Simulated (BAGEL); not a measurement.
**HF/3-21G (density fitting with qzvpp-jkfit) run of CH6BNO (SMILES NCBO)**

What is the vertical singlet–triplet gap of CH6BNO at HF/3-21G (density fitting with qzvpp-jkfit)? 

Program for the calculation: BAGEL 1.2.2.

1 further run of the same task is left out (set aside as unsound or not needed).

### Step 1. The structure to begin with

CH6BNO: 10 atoms, total charge 0, spin state singlet. As SMILES, `NCBO`. The shape is that of a PBE0-D4/def2-TZVP optimisation. This is a higher conformer, about 21 kJ/mol above the lowest found by a separate search.

Bond lengths: N1–C2 1.481 Å, C2–B3 1.567 Å, B3–O4 1.357 Å, N1–H5 1.013 Å, N1–H6 1.014 Å, C2–H7 1.093 Å, C2–H8 1.093 Å, B3–H9 1.208 Å, O4–H10 0.960 Å. Some angles: N1–C2–B3 107.1°, C2–B3–O4 119.4°, N1–C2–H7 108.1°, N1–C2–H8 107.9°, B3–C2–H7 113.1°, B3–C2–H8 113.6°, C2–N1–H5 110.4°, C2–N1–H6 110.6°, C2–B3–H9 120.9°, O4–B3–H9 119.4°.

### Step 2. A single-point energy at HF/3-21G (density fitting with qzvpp-jkfit)

File hf.json:

```json
{ "bagel" : [

{
  "title" : "molecule",
  "basis" : "3-21g",
  "df_basis" : "qzvpp-jkfit",
  "angstrom" : "true",
  "geometry" : [
    { "atom" : "N", "xyz" : [   -1.414000,   -0.250000,   -0.623800 ] },
    { "atom" : "C", "xyz" : [   -0.269700,   -0.840100,    0.108200 ] },
    { "atom" : "B", "xyz" : [    0.693000,    0.337600,    0.484300 ] },
    { "atom" : "O", "xyz" : [    1.835400,    0.517600,   -0.226100 ] },
    { "atom" : "H", "xyz" : [   -1.090500,    0.234300,   -1.453200 ] },
    { "atom" : "H", "xyz" : [   -1.888600,    0.437000,   -0.048900 ] },
    { "atom" : "H", "xyz" : [    0.199100,   -1.587200,   -0.538100 ] },
    { "atom" : "H", "xyz" : [   -0.666000,   -1.375000,    0.975500 ] },
    { "atom" : "H", "xyz" : [    0.378300,    1.154100,    1.316700 ] },
    { "atom" : "H", "xyz" : [    2.306200,    1.320700,    0.008300 ] }
  ]
},
{ "title" : "hf" },
{ "title" : "print", "file" : "orbitals.molden", "orbitals" : "true" }

]}
```

Launch:

```bash
BAGEL_NUM_THREADS=1 BAGEL hf.json > hf.out
```

Standard output:

```text
* using 1 threads per process

  ===============================================================
  ===============================================================

  *** Geometry ***

  { "atom" : "N", "xyz" : [     -2.672073,     -0.472432,     -1.178811 ] },
  { "atom" : "C", "xyz" : [     -0.509659,     -1.587559,      0.204468 ] },
  { "atom" : "B", "xyz" : [      1.309580,      0.637972,      0.915194 ] },
  { "atom" : "O", "xyz" : [      3.468403,      0.978122,     -0.427267 ] },
  { "atom" : "H", "xyz" : [     -2.060746,      0.442763,     -2.746150 ] },
  { "atom" : "H", "xyz" : [     -3.568937,      0.825810,     -0.092408 ] },
  { "atom" : "H", "xyz" : [      0.376244,     -2.999373,     -1.016862 ] },
  { "atom" : "H", "xyz" : [     -1.258558,     -2.598373,      1.843428 ] },
  { "atom" : "H", "xyz" : [      0.714883,      2.180933,      2.488202 ] },
  { "atom" : "H", "xyz" : [      4.358086,      2.495761,      0.015685 ] },

  Number of auxiliary basis functions:      412

  Since a DF basis is specified, we compute 2- and 3-index integrals:
    o Being stored without compression. Storage requirement is 0.008 GB

  Number of basis functions:       48
  Number of electrons      :       32

    * METHOD: MOLECULE                             0.09

  *** RHF ***

  === Nuclear Repulsion ===
   113.7116523816

      * DIIS with orbital gradients will be used.

  === RHF iteration (3-21g) ===
      0       -194.15661239          0.02939606           0.02
      1       -194.26683096          0.01567164           0.01
      2       -194.30155821          0.00207702           0.01
      3       -194.30262238          0.00058537           0.01
      4       -194.30270144          0.00014450           0.01
      5       -194.30271578          0.00005449           0.01
      6       -194.30271718          0.00002229           0.01
      7       -194.30271751          0.00000643           0.01
      8       -194.30271753          0.00000188           0.01
      9       -194.30271753          0.00000087           0.01
     10       -194.30271754          0.00000027           0.01
     11       -194.30271754          0.00000013           0.02
     12       -194.30271754          0.00000003           0.02
     13       -194.30271754          0.00000001           0.02
     14       -194.30271754          0.00000000           0.02
    * SCF iteration converged.

    * Permanent dipole moment:
           (   -0.551643,    -0.990404,    -0.415501) a.u.

    * METHOD: HF                                   0.29

    * METHOD: PRINT                                0.00

  ===============================================================
```

Run time: 0.52 s. Hardware: 1 thread of Intel Xeon 6975P-C (Granite Rapids), shared host.

### Step 3. The triplet at the same level

File input.json:

```json
{ "bagel": [

{
  "title": "molecule",
  "basis": "3-21g",
  "df_basis": "qzvpp-jkfit",
  "angstrom": "true",
  "geometry": [
    { "atom": "N", "xyz": [   -1.414000,   -0.250000,   -0.623800 ] },
    { "atom": "C", "xyz": [   -0.269700,   -0.840100,    0.108200 ] },
    { "atom": "B", "xyz": [    0.693000,    0.337600,    0.484300 ] },
    { "atom": "O", "xyz": [    1.835400,    0.517600,   -0.226100 ] },
    { "atom": "H", "xyz": [   -1.090500,    0.234300,   -1.453200 ] },
    { "atom": "H", "xyz": [   -1.888600,    0.437000,   -0.048900 ] },
    { "atom": "H", "xyz": [    0.199100,   -1.587200,   -0.538100 ] },
    { "atom": "H", "xyz": [   -0.666000,   -1.375000,    0.975500 ] },
    { "atom": "H", "xyz": [    0.378300,    1.154100,    1.316700 ] },
    { "atom": "H", "xyz": [    2.306200,    1.320700,    0.008300 ] }
  ]
},
{
  "title": "uhf",
  "nopen": 2
},
{
  "title": "print",
  "file": "orbitals.molden",
  "orbitals": "true"
}

]}
```

Launch:

```bash
BAGEL_NUM_THREADS=1 BAGEL input.json > input.out
```

Standard output:

```text
* using 1 threads per process

  ===============================================================
  ===============================================================

  *** Geometry ***

  { "atom" : "N", "xyz" : [     -2.672073,     -0.472432,     -1.178811 ] },
  { "atom" : "C", "xyz" : [     -0.509659,     -1.587559,      0.204468 ] },
  { "atom" : "B", "xyz" : [      1.309580,      0.637972,      0.915194 ] },
  { "atom" : "O", "xyz" : [      3.468403,      0.978122,     -0.427267 ] },
  { "atom" : "H", "xyz" : [     -2.060746,      0.442763,     -2.746150 ] },
  { "atom" : "H", "xyz" : [     -3.568937,      0.825810,     -0.092408 ] },
  { "atom" : "H", "xyz" : [      0.376244,     -2.999373,     -1.016862 ] },
  { "atom" : "H", "xyz" : [     -1.258558,     -2.598373,      1.843428 ] },
  { "atom" : "H", "xyz" : [      0.714883,      2.180933,      2.488202 ] },
  { "atom" : "H", "xyz" : [      4.358086,      2.495761,      0.015685 ] },

  Number of auxiliary basis functions:      412

  Since a DF basis is specified, we compute 2- and 3-index integrals:
    o Being stored without compression. Storage requirement is 0.008 GB

  Number of basis functions:       48
  Number of electrons      :       32

    * METHOD: MOLECULE                             0.12

  *** Open-shell HF ***

  === Nuclear Repulsion ===
   113.7116523816

      * DIIS with orbital gradients will be used.

  === UHF iteration (3-21g) ===
      0       -193.95238886          0.05421654           0.04
      1       -194.06705134          0.02899764           0.03
      2       -194.09481335          0.01704360           0.04
      3       -194.10771583          0.00324835           0.04
      4       -194.11182895          0.00213246           0.04
      5       -194.11425795          0.00169604           0.05
      6       -194.11601451          0.00076881           0.03
      7       -194.11621190          0.00057814           0.04
      8       -194.11636430          0.00028025           0.04
      9       -194.11642024          0.00014167           0.03
     10       -194.11643257          0.00005689           0.04
     11       -194.11643428          0.00002273           0.03
     12       -194.11643446          0.00001066           0.04
     13       -194.11643451          0.00000480           0.05
     14       -194.11643453          0.00000287           0.03
     15       -194.11643454          0.00000110           0.05
     16       -194.11643454          0.00000065           0.04
     17       -194.11643454          0.00000046           0.04
     18       -194.11643454          0.00000031           0.04
     19       -194.11643454          0.00000016           0.03
     20       -194.11643454          0.00000007           0.04
     21       -194.11643454          0.00000004           0.04
     22       -194.11643454          0.00000002           0.03
     23       -194.11643454          0.00000001           0.04
    * SCF iteration converged.

    * S^2 (UHF) is 2.0200

    * Permanent dipole moment:
           (    1.967444,    -0.009051,     0.836533) a.u.

    * METHOD: UHF                                  1.01

    * METHOD: PRINT                                0.00

  ===============================================================
```

Wall time 1.3 s (1 thread of Intel Xeon 6975P-C (Granite Rapids), shared host).

### Step 4. Outcome

Level: HF/3-21G (density fitting with qzvpp-jkfit).

```
                                        quantity          value
                           singlet: total energy  -194.30272 Eh
                          singlet: dipole moment         3.07 D
                            singlet: HOMO energy       -9.68 eV
                            singlet: LUMO energy        4.25 eV
                          singlet: HOMO–LUMO gap       13.93 eV
                           triplet: total energy  -194.11643 Eh
                          triplet: dipole moment         5.43 D
                                   triplet: ⟨S²⟩          2.020
vertical energy of the triplet above the singlet       5.069 eV
```

At this shape the triplet lies 5.07 eV (117 kcal/mol) above the singlet.
